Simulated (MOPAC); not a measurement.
**PM6-D3H4 run of C2H6Te3**

Aim: the electrostatic solvation energy at fixed shape (COSMO, chloroform) of C2H6Te3 at PM6-D3H4, from 2 runs. 

The calculation is run with MOPAC 23.2.5.

8 further runs of the same task are left out: 5 that didn't finish, 3 set aside as unsound or not needed.

### 1 Starting point

C2H6Te3: 11 atoms, total charge 0, spin state singlet. Geometry: a GFN2-xTB relaxation, a rough one for these elements and not checked as a minimum.

Bond lengths: C1–Te2 2.162 Å, Te2–Te3 2.705 Å, Te3–Te4 2.706 Å, Te4–C5 2.163 Å, C1–H6 1.081 Å, C1–H7 1.082 Å, C1–H8 1.083 Å, C5–H9 1.083 Å, C5–H10 1.082 Å, C5–H11 1.081 Å. Some angles: C1–Te2–Te3 95.3°, Te2–Te3–Te4 103.1°, Te3–Te4–C5 95.2°, Te2–C1–H6 107.6°, Te2–C1–H7 110.5°, Te2–C1–H8 110.5°, Te4–C5–H9 110.4°, Te4–C5–H10 110.6°, Te4–C5–H11 107.7°, H6–C1–H7 109.3°.

### 2 The charge distribution at PM6-D3H4

File job.mop:

```
PM6-D3H4 MULLIK 1SCF BONDS DENSITY ESP CHARGE=0 AUX(PRECISION=9) THREADS=1
PM6-D3H4 properties

C      2.888570    -0.388070    -1.031590
Te     1.867470    -0.454880     0.872480
Te    -0.360130    -1.657790    -0.081350
Te    -1.888840     0.426510    -0.881060
C     -2.808690     0.749470     1.049620
H      3.877150     0.013250    -0.857510
H      2.973940    -1.381690    -1.451740
H      2.358900     0.254200    -1.723860
H     -2.067100     1.061790     1.773960
H     -3.294280    -0.154080     1.395180
H     -3.547000     1.531300     0.935860
```

The run is started by

```bash
mopac job.mop
```

job.out:

```text
MOPAC v23.2.5
PM6-D3H4 CALCULATION RESULTS
[...]
           Empirical Formula: C2 H6 Te3  =    11 atoms
      MOLECULAR POINT GROUP   :   C2
[...]
     SCF FIELD WAS ACHIEVED
[...]
          FINAL HEAT OF FORMATION =          1.12065 KCAL/MOL =       4.68881 KJ/MOL
          COSMO AREA              =        185.83 SQUARE ANGSTROMS
          COSMO VOLUME            =        196.92 CUBIC ANGSTROMS
          IONIZATION POTENTIAL    =          7.852148 EV
          HOMO LUMO ENERGIES (EV) =         -7.852 -0.162
          NO. OF FILLED LEVELS    =         16
          MOLECULAR WEIGHT        =        412.8694         POINT GROUP:  C2
[...]
                             CARTESIAN COORDINATES
   1    C        2.888570000    -0.388070000    -1.031590000
   2   Te        1.867470000    -0.454880000     0.872480000
   3   Te       -0.360130000    -1.657790000    -0.081350000
   4   Te       -1.888840000     0.426510000    -0.881060000
   5    C       -2.808690000     0.749470000     1.049620000
   6    H        3.877150000     0.013250000    -0.857510000
   7    H        2.973940000    -1.381690000    -1.451740000
   8    H        2.358900000     0.254200000    -1.723860000
   9    H       -2.067100000     1.061790000     1.773960000
  10    H       -3.294280000    -0.154080000     1.395180000
  11    H       -3.547000000     1.531300000     0.935860000
           Empirical Formula: C2 H6 Te3  =    11 atoms
[...]
              NET ATOMIC CHARGES AND DIPOLE CONTRIBUTIONS
  ATOM NO.   TYPE          CHARGE      No. of ELECS.   s-Pop       p-Pop
    1          C          -0.656164        4.6562     1.06218     3.59398
    2         Te           0.078358        5.9216     1.93041     3.99124
    3         Te          -0.068390        6.0684     1.89571     4.17268
    4         Te           0.078362        5.9216     1.93051     3.99112
    5          C          -0.655751        4.6558     1.06243     3.59332
    6          H           0.199647        0.8004     0.80035
    7          H           0.205783        0.7942     0.79422
    8          H           0.206582        0.7934     0.79342
    9          H           0.206352        0.7936     0.79365
   10          H           0.205671        0.7943     0.79433
   11          H           0.199550        0.8004     0.80045
 DIPOLE           X         Y         Z       TOTAL
 POINT-CHG.     0.148     0.664     0.035     0.681
 HYBRID         0.046     0.189     0.011     0.195
 SUM            0.194     0.852     0.045     0.875
[...]
 *     Error and normal termination messages reported in this calculation     *
 *                                                                            *
[...]
 * JOB ENDED NORMALLY                                                         *
[...]
```

Wall time 0.04 s (1 thread of Arm Neoverse N1, shared host).

Atomic charges (e):

```
atom  program's own  Mulliken
  C1         -0.656    -0.810
 Te2         +0.078    +0.074
 Te3         -0.068    -0.088
 Te4         +0.078    +0.075
  C5         -0.656    -0.809
  H6         +0.200    +0.251
  H7         +0.206    +0.263
  H8         +0.207    +0.264
  H9         +0.206    +0.264
 H10         +0.206    +0.263
 H11         +0.200    +0.251
```

### 3 The charge distribution at PM6-D3H4 (COSMO chloroform)

File calc.mop:

```
PM6-D3H4 DENSITY BONDS MULLIK EPS=4.71 1SCF ESP AUX(PRECISION=9) THREADS=1


C      2.888570    -0.388070    -1.031590
Te     1.867470    -0.454880     0.872480
Te    -0.360130    -1.657790    -0.081350
Te    -1.888840     0.426510    -0.881060
C     -2.808690     0.749470     1.049620
H      3.877150     0.013250    -0.857510
H      2.973940    -1.381690    -1.451740
H      2.358900     0.254200    -1.723860
H     -2.067100     1.061790     1.773960
H     -3.294280    -0.154080     1.395180
H     -3.547000     1.531300     0.935860
```

The run is started by

```bash
mopac calc.mop
```

calc.out, cut to the lines that bear on the results:

```text
MOPAC v23.2.5
PM6-D3H4 CALCULATION RESULTS
[...]
           Empirical Formula: C2 H6 Te3  =    11 atoms
      MOLECULAR POINT GROUP   :   C2
[...]
     SCF FIELD WAS ACHIEVED
[...]
          FINAL HEAT OF FORMATION =         -4.17791 KCAL/MOL =     -17.48036 KJ/MOL
          VAN DER WAALS AREA      =        185.83 SQUARE ANGSTROMS
          DIELECTRIC ENERGY       =         -0.23678 EV
          COSMO AREA              =        185.83 SQUARE ANGSTROMS
          COSMO VOLUME            =        196.92 CUBIC ANGSTROMS
          IONIZATION POTENTIAL    =          8.042030 EV
          HOMO LUMO ENERGIES (EV) =         -8.042 -0.177
          NO. OF FILLED LEVELS    =         16
          MOLECULAR WEIGHT        =        412.8694         POINT GROUP:  C2
[...]
                             CARTESIAN COORDINATES
   1    C        2.888570000    -0.388070000    -1.031590000
   2   Te        1.867470000    -0.454880000     0.872480000
   3   Te       -0.360130000    -1.657790000    -0.081350000
   4   Te       -1.888840000     0.426510000    -0.881060000
[...]
              NET ATOMIC CHARGES AND DIPOLE CONTRIBUTIONS
  ATOM NO.   TYPE          CHARGE      No. of ELECS.   s-Pop       p-Pop
    1          C          -0.663159        4.6632     1.06339     3.59977
    2         Te           0.070960        5.9290     1.93016     3.99888
    3         Te          -0.088421        6.0884     1.89446     4.19396
    4         Te           0.070948        5.9291     1.93026     3.99879
    5          C          -0.662879        4.6629     1.06367     3.59921
    6          H           0.211981        0.7880     0.78802
    7          H           0.212114        0.7879     0.78789
    8          H           0.212199        0.7878     0.78780
    9          H           0.212522        0.7875     0.78748
   10          H           0.211792        0.7882     0.78821
   11          H           0.211942        0.7881     0.78806
 DIPOLE           X         Y         Z       TOTAL
 POINT-CHG.     0.197     0.895     0.049     0.918
 HYBRID         0.042     0.169     0.008     0.174
 SUM            0.239     1.064     0.058     1.092
[...]
 *     Error and normal termination messages reported in this calculation     *
 *                                                                            *
[...]
 * JOB ENDED NORMALLY                                                         *
[...]
```

Wall time 0.04 s (1 thread of Arm Neoverse N1, shared host).

Atomic charges (e):

| atom | program's own | Mulliken |
| --- | --- | --- |
| C1 | -0.663 | -0.821 |
| Te2 | +0.071 | +0.066 |
| Te3 | -0.088 | -0.110 |
| Te4 | +0.071 | +0.066 |
| C5 | -0.663 | -0.821 |
| H6 | +0.212 | +0.267 |
| H7 | +0.212 | +0.271 |
| H8 | +0.212 | +0.271 |
| H9 | +0.213 | +0.272 |
| H10 | +0.212 | +0.271 |
| H11 | +0.212 | +0.267 |

### 4 Results

At PM6-D3H4:

```
                                        quantity          value
                        gas phase: dipole moment         0.88 D
                          gas phase: HOMO energy       -7.85 eV
                          gas phase: LUMO energy       -0.16 eV
                        gas phase: HOMO–LUMO gap        7.69 eV
                    gas phase: heat of formation   1.1 kcal/mol
                COSMO, chloroform: dipole moment         1.09 D
                  COSMO, chloroform: HOMO energy       -8.04 eV
                  COSMO, chloroform: LUMO energy       -0.18 eV
                COSMO, chloroform: HOMO–LUMO gap        7.87 eV
            COSMO, chloroform: heat of formation  -4.2 kcal/mol
energy change from gas to solvent at fixed shape      -0.230 eV
```

In words: The solvent model (COSMO, chloroform) lowers the energy by 0.23 eV (−22.2 kJ/mol) at the same shape. It holds the electrostatic part alone, without cavity or dispersion terms. Mulliken charges (gas phase) run from -0.81 on C1 to +0.26 on H8. Mulliken charges (COSMO, chloroform) run from -0.82 on C1 to +0.27 on H9.
